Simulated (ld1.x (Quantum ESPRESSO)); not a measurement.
# Pseudopotential generation for aluminium: TM, PBE, part 2 of 2

Task: generate the file, and judge it by its errors in other configurations, its logarithmic derivatives, its ghosts and its cutoff.

ld1.x (Quantum ESPRESSO) 7.5; PBE, fully relativistic. The steps go on from the part before.

## 3. Testing the new file in other configurations

Contents of Al.test.in:

```
 &input
   title='Al', zed=13., rel=2, dft='PBE', iswitch=2,
   config='[Ne] 3s2 3p0.5 3d-2', rel_dist='average'
 /
 &test
   file_pseudo='Al.UPF', nconf=8,
   configts(1)='2s2 2p6 3s2 3p0.5',
   configts(2)='2s2 2p6 3s2 3p1',
   configts(3)='2s2 2p6 3s2 3p0',
   configts(4)='2s2 2p6 3s1 3p0',
   configts(5)='2s2 2p6 3s1 3p1',
   configts(6)='2s2 2p6 3s0 3p3',
   configts(7)='2s2 2p6 3s2 3p1.3',
   configts(8)='2s2 2p6 3s1 3p2'
 /
```

On the command line:

```sh
$ ld1.x < Al.test.in > Al.test.out
```

Al.test.out, the pseudopotential blocks:

```text
     ---------------------- Testing the pseudopotential ----------------------

     Al
     dirac relativistic calculation

     atomic number is 13.00   valence charge is 11.00
     dft =PBE   lsd =0 sic =0 latt =0  beta=0.20 tr2=1.0E-14
     mesh =1135 r(mesh) = 100.48924 xmin = -7.00 dx = 0.01250

     n l  j  nl             e AE (Ry)       e PS (Ry)    De AE-PS (Ry)
     1 0 0.5 2S   1( 2.00)       -8.23149       -8.23191        0.00042
     2 1 0.5 2P   1( 2.00)       -5.42211       -5.40047       -0.02164  !
     2 1 1.5 2P   1( 4.00)       -5.38966       -5.40047        0.01081  !
     2 0 0.5 3S   1( 2.00)       -0.81536       -0.79744       -0.01792  !
     3 1 0.5 3P   1( 0.17)       -0.41998       -0.40824       -0.01175  !
     3 1 1.5 3P   1( 0.33)       -0.41852       -0.40824       -0.01028  !

     eps = 7.6E-15  iter = 17

     Etot =    -485.217838 Ry,    -242.608919 Ha,   -6601.724999 eV
     Etotps =  -162.368082 Ry,     -81.184041 Ha,   -2209.130293 eV

     Ekin =     111.760080 Ry,      55.880040 Ha,    1520.573353 eV
     Encl =    -379.741832 Ry,    -189.870916 Ha,   -5166.650827 eV
     Ehrt =     114.429679 Ry,      57.214840 Ha,    1556.895100 eV
     Ecxc =     -22.989485 Ry,     -11.494742 Ha,    -312.787872 eV
     (Ecc =      -2.595724 Ry,      -1.297862 Ha,     -35.316624 eV)
     Epseu=      14.173475 Ry,       7.086738 Ha,     192.839955 eV

     ---------------------- End of pseudopotential test ----------------------

     ---------------------- Testing the pseudopotential ----------------------

     Al
     dirac relativistic calculation

     atomic number is 13.00   valence charge is 11.00
     dft =PBE   lsd =0 sic =0 latt =0  beta=0.20 tr2=1.0E-14
     mesh =1135 r(mesh) = 100.48924 xmin = -7.00 dx = 0.01250

     n l  j  nl             e AE (Ry)       e PS (Ry)    De AE-PS (Ry)
     1 0 0.5 2S   1( 2.00)       -7.94938       -7.95181        0.00243
     2 1 0.5 2P   1( 2.00)       -5.13966       -5.12032       -0.01935  !
     2 1 1.5 2P   1( 4.00)       -5.10723       -5.12032        0.01309  !
     2 0 0.5 3S   1( 2.00)       -0.56981       -0.54889       -0.02092  !
     3 1 0.5 3P   1( 0.33)       -0.20013       -0.18414       -0.01599  !
     3 1 1.5 3P   1( 0.67)       -0.19893       -0.18414       -0.01479  !

     eps = 2.3E-15  iter = 19

     Etot =    -485.371128 Ry,    -242.685564 Ha,   -6603.810616 eV
     Etotps =  -162.514696 Ry,     -81.257348 Ha,   -2211.125085 eV
     dEtot_ae =      -0.153290 Ry
     dEtot_ps =      -0.146615 Ry,   Delta E=      -0.006676 Ry

     Ekin =     112.013872 Ry,      56.006936 Ha,    1524.026365 eV
     Encl =    -382.818130 Ry,    -191.409065 Ha,   -5208.505993 eV
     Ehrt =     117.369323 Ry,      58.684662 Ha,    1596.890991 eV
     Ecxc =     -23.196424 Ry,     -11.598212 Ha,    -315.603427 eV
     (Ecc =      -2.595724 Ry,      -1.297862 Ha,     -35.316624 eV)
     Epseu=      14.116663 Ry,       7.058331 Ha,     192.066979 eV

     ---------------------- End of pseudopotential test ----------------------

     ---------------------- Testing the pseudopotential ----------------------

     Al
     dirac relativistic calculation

     atomic number is 13.00   valence charge is 11.00
     dft =PBE   lsd =0 sic =0 latt =0  beta=0.20 tr2=1.0E-14
     mesh =1135 r(mesh) = 100.48924 xmin = -7.00 dx = 0.01250

     n l  j  nl             e AE (Ry)       e PS (Ry)    De AE-PS (Ry)
     1 0 0.5 2S   1( 2.00)       -8.56215       -8.56017       -0.00198
     2 1 0.5 2P   1( 2.00)       -5.75330       -5.72879       -0.02450  !
     2 1 1.5 2P   1( 4.00)       -5.72082       -5.72879        0.00797  !
     2 0 0.5 3S   1( 2.00)       -1.08850       -1.07752       -0.01098  !
     3 1 0.5 3P   1( 0.00)       -0.66657       -0.66353       -0.00304
     3 1 1.5 3P   1( 0.00)       -0.66482       -0.66353       -0.00129

     eps = 1.5E-15  iter = 15

     Etot =    -484.947682 Ry,    -242.473841 Ha,   -6598.049337 eV
     Etotps =  -162.101284 Ry,     -81.050642 Ha,   -2205.500323 eV
     dEtot_ae =       0.270156 Ry
     dEtot_ps =       0.266798 Ry,   Delta E=       0.003358 Ry

     Ekin =     111.366549 Ry,      55.683275 Ha,    1515.219091 eV
     Encl =    -376.115112 Ry,    -188.057556 Ha,   -5117.306796 eV
     Ehrt =     111.143206 Ry,      55.571603 Ha,    1512.180360 eV
     Ecxc =     -22.742100 Ry,     -11.371050 Ha,    -309.422036 eV
     (Ecc =      -2.595724 Ry,      -1.297862 Ha,     -35.316624 eV)
     Epseu=      14.246173 Ry,       7.123087 Ha,     193.829058 eV

     ---------------------- End of pseudopotential test ----------------------

     ---------------------- Testing the pseudopotential ----------------------

     Al
     dirac relativistic calculation

     atomic number is 13.00   valence charge is 11.00
     dft =PBE   lsd =0 sic =0 latt =0  beta=0.20 tr2=1.0E-14
     mesh =1135 r(mesh) = 100.48924 xmin = -7.00 dx = 0.01250

     n l  j  nl             e AE (Ry)       e PS (Ry)    De AE-PS (Ry)
     1 0 0.5 2S   1( 2.00)       -9.46361       -9.45068       -0.01293  !
     2 1 0.5 2P   1( 2.00)       -6.65518       -6.61901       -0.03616  !
     2 1 1.5 2P   1( 4.00)       -6.62255       -6.61901       -0.00354
     2 0 0.5 3S   1( 1.00)       -1.74539       -1.76124        0.01585  !
     3 1 0.5 3P   1( 0.00)       -1.26600       -1.29170        0.02570  !
     3 1 1.5 3P   1( 0.00)       -1.26354       -1.29170        0.02816  !

     eps = 3.3E-15  iter = 15

     Etot =    -483.534648 Ry,    -241.767324 Ha,   -6578.824031 eV
     Etotps =  -160.687576 Ry,     -80.343788 Ha,   -2186.265843 eV
     dEtot_ae =       1.683190 Ry
     dEtot_ps =       1.680506 Ry,   Delta E=       0.002684 Ry

     Ekin =     110.757882 Ry,      55.378941 Ha,    1506.937755 eV
     Encl =    -366.172056 Ry,    -183.086028 Ha,   -4982.024625 eV
     Ehrt =     102.907821 Ry,      51.453911 Ha,    1400.132236 eV
     Ecxc =     -22.077946 Ry,     -11.038973 Ha,    -300.385754 eV
     (Ecc =      -2.595724 Ry,      -1.297862 Ha,     -35.316624 eV)
     Epseu=      13.896723 Ry,       6.948361 Ha,     189.074545 eV

     ---------------------- End of pseudopotential test ----------------------

     ---------------------- Testing the pseudopotential ----------------------

     Al
     dirac relativistic calculation

     atomic number is 13.00   valence charge is 11.00
     dft =PBE   lsd =0 sic =0 latt =0  beta=0.20 tr2=1.0E-14
     mesh =1135 r(mesh) = 100.48924 xmin = -7.00 dx = 0.01250

     n l  j  nl             e AE (Ry)       e PS (Ry)    De AE-PS (Ry)
     1 0 0.5 2S   1( 2.00)       -8.68984       -8.68446       -0.00537  !
     2 1 0.5 2P   1( 2.00)       -5.87998       -5.85269       -0.02729  !
     2 1 1.5 2P   1( 4.00)       -5.84747       -5.85269        0.00523  !
     2 0 0.5 3S   1( 1.00)       -1.14733       -1.13542       -0.01191  !
     3 1 0.5 3P   1( 0.33)       -0.71775       -0.71054       -0.00721  !
     3 1 1.5 3P   1( 0.67)       -0.71592       -0.71054       -0.00538  !

     eps = 8.9E-15  iter = 15

     Etot =    -484.520661 Ry,    -242.260330 Ha,   -6592.239425 eV
     Etotps =  -161.681731 Ry,     -80.840866 Ha,   -2199.792017 eV
     dEtot_ae =       0.697177 Ry
     dEtot_ps =       0.686351 Ry,   Delta E=       0.010826 Ry

     Ekin =     111.859377 Ry,      55.929689 Ha,    1521.924361 eV
     Encl =    -374.714292 Ry,    -187.357146 Ha,   -5098.247670 eV
     Ehrt =     110.021642 Ry,      55.010821 Ha,    1496.920694 eV
     Ecxc =     -22.645635 Ry,     -11.322817 Ha,    -308.109557 eV
     (Ecc =      -2.595724 Ry,      -1.297862 Ha,     -35.316624 eV)
     Epseu=      13.797177 Ry,       6.898588 Ha,     187.720155 eV

     ---------------------- End of pseudopotential test ----------------------

     ---------------------- Testing the pseudopotential ----------------------

     Al
     dirac relativistic calculation

     atomic number is 13.00   valence charge is 11.00
     dft =PBE   lsd =0 sic =0 latt =0  beta=0.20 tr2=1.0E-14
     mesh =1135 r(mesh) = 100.48924 xmin = -7.00 dx = 0.01250

     n l  j  nl             e AE (Ry)       e PS (Ry)    De AE-PS (Ry)
     1 0 0.5 2S   1( 2.00)       -8.20606       -8.19955       -0.00651  !
     2 1 0.5 2P   1( 2.00)       -5.39463       -5.36734       -0.02728  !
     2 1 1.5 2P   1( 4.00)       -5.36213       -5.36734        0.00522  !
     2 0 0.5 3S   1( 0.00)       -0.68209       -0.66168       -0.02041  !
     3 1 0.5 3P   1( 1.00)       -0.28701       -0.26631       -0.02071  !
     3 1 1.5 3P   1( 2.00)       -0.28556       -0.26631       -0.01925  !

     eps = 6.0E-15  iter = 19

     Etot =    -484.603023 Ry,    -242.301512 Ha,   -6593.360020 eV
     Etotps =  -161.752715 Ry,     -80.876357 Ha,   -2200.757797 eV
     dEtot_ae =       0.614815 Ry
     dEtot_ps =       0.615367 Ry,   Delta E=      -0.000553 Ry

     Ekin =     112.905208 Ry,      56.452604 Ha,    1536.153608 eV
     Encl =    -380.026531 Ry,    -190.013266 Ha,   -5170.524364 eV
     Ehrt =     115.083991 Ry,      57.541995 Ha,    1565.797464 eV
     Ecxc =     -23.013417 Ry,     -11.506709 Ha,    -313.113493 eV
     (Ecc =      -2.595724 Ry,      -1.297862 Ha,     -35.316624 eV)
     Epseu=      13.298035 Ry,       6.649018 Ha,     180.928988 eV

     ---------------------- End of pseudopotential test ----------------------

     ---------------------- Testing the pseudopotential ----------------------

     Al
     dirac relativistic calculation

     atomic number is 13.00   valence charge is 11.00
     dft =PBE   lsd =0 sic =0 latt =0  beta=0.20 tr2=1.0E-14
     mesh =1135 r(mesh) = 100.48924 xmin = -7.00 dx = 0.01250

     n l  j  nl             e AE (Ry)       e PS (Ry)    De AE-PS (Ry)
     1 0 0.5 2S   1( 2.00)       -7.80808       -7.81278        0.00470
     2 1 0.5 2P   1( 2.00)       -4.99824       -4.98125       -0.01699  !
     2 1 1.5 2P   1( 4.00)       -4.96581       -4.98125        0.01544  !
     2 0 0.5 3S   1( 2.00)       -0.44076       -0.42050       -0.02026  !
     3 1 0.5 3P   1( 0.43)       -0.08552       -0.06951       -0.01601  !
     3 1 1.5 3P   1( 0.87)       -0.08447       -0.06951       -0.01497  !

     eps = 7.6E-15  iter = 21

     Etot =    -485.413362 Ry,    -242.706681 Ha,   -6604.385236 eV
     Etotps =  -162.552292 Ry,     -81.276146 Ha,   -2211.636603 eV
     dEtot_ae =      -0.195524 Ry
     dEtot_ps =      -0.184210 Ry,   Delta E=      -0.011313 Ry

     Ekin =     112.099493 Ry,      56.049746 Ha,    1525.191300 eV
     Encl =    -384.338346 Ry,    -192.169173 Ha,   -5229.189587 eV
     Ehrt =     118.888260 Ry,      59.444130 Ha,    1617.557182 eV
     Ecxc =     -23.294169 Ry,     -11.647085 Ha,    -316.933320 eV
     (Ecc =      -2.595724 Ry,      -1.297862 Ha,     -35.316624 eV)
     Epseu=      14.092470 Ry,       7.046235 Ha,     191.737822 eV

     ---------------------- End of pseudopotential test ----------------------

     ---------------------- Testing the pseudopotential ----------------------

     Al
     dirac relativistic calculation

     atomic number is 13.00   valence charge is 11.00
     dft =PBE   lsd =0 sic =0 latt =0  beta=0.20 tr2=1.0E-14
     mesh =1135 r(mesh) = 100.48924 xmin = -7.00 dx = 0.01250

     n l  j  nl             e AE (Ry)       e PS (Ry)    De AE-PS (Ry)
     1 0 0.5 2S   1( 2.00)       -8.08306       -8.08097       -0.00209
     2 1 0.5 2P   1( 2.00)       -5.27254       -5.24913       -0.02341  !
     2 1 1.5 2P   1( 4.00)       -5.24007       -5.24913        0.00906  !
     2 0 0.5 3S   1( 1.00)       -0.63015       -0.60947       -0.02068  !
     3 1 0.5 3P   1( 0.67)       -0.24660       -0.22802       -0.01858  !
     3 1 1.5 3P   1( 1.33)       -0.24526       -0.22802       -0.01724  !

     eps = 4.4E-15  iter = 19

     Etot =    -484.993407 Ry,    -242.496704 Ha,   -6598.671467 eV
     Etotps =  -162.141310 Ry,     -81.070655 Ha,   -2206.044910 eV
     dEtot_ae =       0.224430 Ry
     dEtot_ps =       0.226771 Ry,   Delta E=      -0.002341 Ry

     Ekin =     112.422298 Ry,      56.211149 Ha,    1529.583286 eV
     Encl =    -381.364458 Ry,    -190.682229 Ha,   -5188.727789 eV
     Ehrt =     116.164491 Ry,      58.082246 Ha,    1580.498417 eV
     Ecxc =     -23.095472 Ry,     -11.547736 Ha,    -314.229909 eV
     (Ecc =      -2.595724 Ry,      -1.297862 Ha,     -35.316624 eV)
     Epseu=      13.731831 Ry,       6.865916 Ha,     186.831084 eV

     ---------------------- End of pseudopotential test ----------------------
```

The tests as a table, with energies relative to 2s2 2p6 3s2 3p0.5.

| valence configuration | charge | ΔE all-electron (eV) | error AE − PS (meV) |
| --- | --- | --- | --- |
| 2s2 2p6 3s2 3p1 | 0 | -2.086 | -91 |
| 2s2 2p6 3s2 3p0 | +1 | 3.676 | +46 |
| 2s2 2p6 3s1 3p0 | +2 | 22.901 | +37 |
| 2s2 2p6 3s1 3p1 | +1 | 9.486 | +147 |
| 2s2 2p6 3s0 3p3 | 0 | 8.365 | -7.5 |
| 2s2 2p6 3s2 3p1.3 | -0.3 | -2.660 | -154 |
| 2s2 2p6 3s1 3p2 | 0 | 3.054 | -32 |

## 4. Logarithmic derivatives

Taken from the files of the generation run. The phase is arctan(r·u′/u) with u = r·R, unwrapped, with energies in Ry. A pole is an energy at which the radial function vanishes at the test radius. The pseudo phase is shifted by a multiple of π to meet the all-electron one at the reference energy. Levels narrower than the energy grid can be missing from the poles. The last column is the largest difference on the grid between −1 and +1 Ry.

| channel | radius (bohr) | reference (Ry) | poles AE | poles PS | window around the reference with phases within 0.05 rad (Ry) | largest difference near zero (rad) |
| --- | --- | --- | --- | --- | --- | --- |
| s | 1.10 | -8.23 | -6.57 | -6.55 | below 2.6 | 0.028 |
| p1/2 | 1.10 | -5.42 | -3.97 | -3.90 | below 1.8 | 0.036 |
| p3/2 | 1.10 | -5.39 | -3.93 | -3.90 | below 2.0 | 0.033 |
| d3/2 | 1.10 | 0.05 | none | none | the whole range | 0.000 |
| d5/2 | 1.10 | 0.05 | none | none | the whole range | 0.000 |

Phases (rad) along the scan:

```tsv
E (Ry)	p1/2 AE	p1/2 PS	d5/2 AE	d5/2 PS
-10.00	1.170	1.177	1.302	1.302
-9.52	1.142	1.150	1.296	1.296
-9.04	1.107	1.115	1.291	1.290
-8.56	1.059	1.070	1.284	1.284
-8.08	0.992	1.005	1.278	1.278
-7.60	0.889	0.905	1.271	1.270
-7.12	0.713	0.736	1.263	1.263
-6.64	0.375	0.409	1.255	1.255
-6.16	-0.247	-0.206	1.246	1.246
-5.68	-0.882	-0.858	1.237	1.237
-5.20	-1.236	-1.222	1.227	1.226
-4.72	-1.419	-1.409	1.215	1.215
-4.24	-1.528	-1.518	1.203	1.203
-3.76	-1.600	-1.590	1.190	1.190
-3.28	-1.653	-1.641	1.175	1.175
-2.80	-1.694	-1.681	1.159	1.159
-2.32	-1.728	-1.714	1.140	1.140
-1.84	-1.759	-1.742	1.120	1.120
-1.36	-1.786	-1.767	1.097	1.097
-0.88	-1.812	-1.790	1.070	1.070
-0.40	-1.837	-1.812	1.040	1.040
0.08	-1.863	-1.834	1.004	1.004
0.56	-1.889	-1.855	0.963	0.963
1.04	-1.916	-1.877	0.914	0.914
1.52	-1.946	-1.900	0.855	0.855
2.00	-1.978	-1.924	0.783	0.783
2.48	-2.013	-1.949	0.695	0.694
2.96	-2.053	-1.977	0.585	0.584
3.44	-2.099	-2.007	0.450	0.446
3.92	-2.153	-2.041	0.284	0.278
4.40	-2.216	-2.079	0.088	0.080
4.88	-2.292	-2.123	-0.128	-0.140
```

## 5. Plane-wave convergence, by spherical Bessel functions

This step uses the generator's waves and projectors in a separate script. Basis: spherical Bessel functions vanishing at 20 bohr, q² up to the cutoff; potential fixed at the reference.

Even at 400 Ry an occupied level stays 6 mRy from its reference, so no cutoffs are read. The ghost test is not conclusive.

## 6. What came out

This closing draws on all 2 parts.

| quantity | value |
| --- | --- |
| cutoffs | not determined |
| bound ghosts | not determined |
| largest miss of a reference level | 294 meV (2p) |
| largest test error (AE − PS) | -154 meV, for 2s2 2p6 3s2 3p1.3 |
| largest phase difference near zero energy, channels read | 0.036 rad |

In words: Already in the reference configuration the 2p level is off by 294 meV: its channel is the local one, which carries no spin-orbit splitting. The worst unpolarised test, 2s2 2p6 3s2 3p1.3, is off by 154 meV on 2.7 eV; by total energies transferability rates as poor. Even at 400 Ry an occupied level stays 6 mRy from its reference, so no cutoffs are read. Ghosts could not be judged. Near zero energy the largest phase difference among the channels read is 0.04 rad, in the p1/2 channel. These are tests on the free atom; a crystal test is still owed.

Time and hardware: the calculation behind this took 1.2 s (wall time) on one thread (processor not recorded).
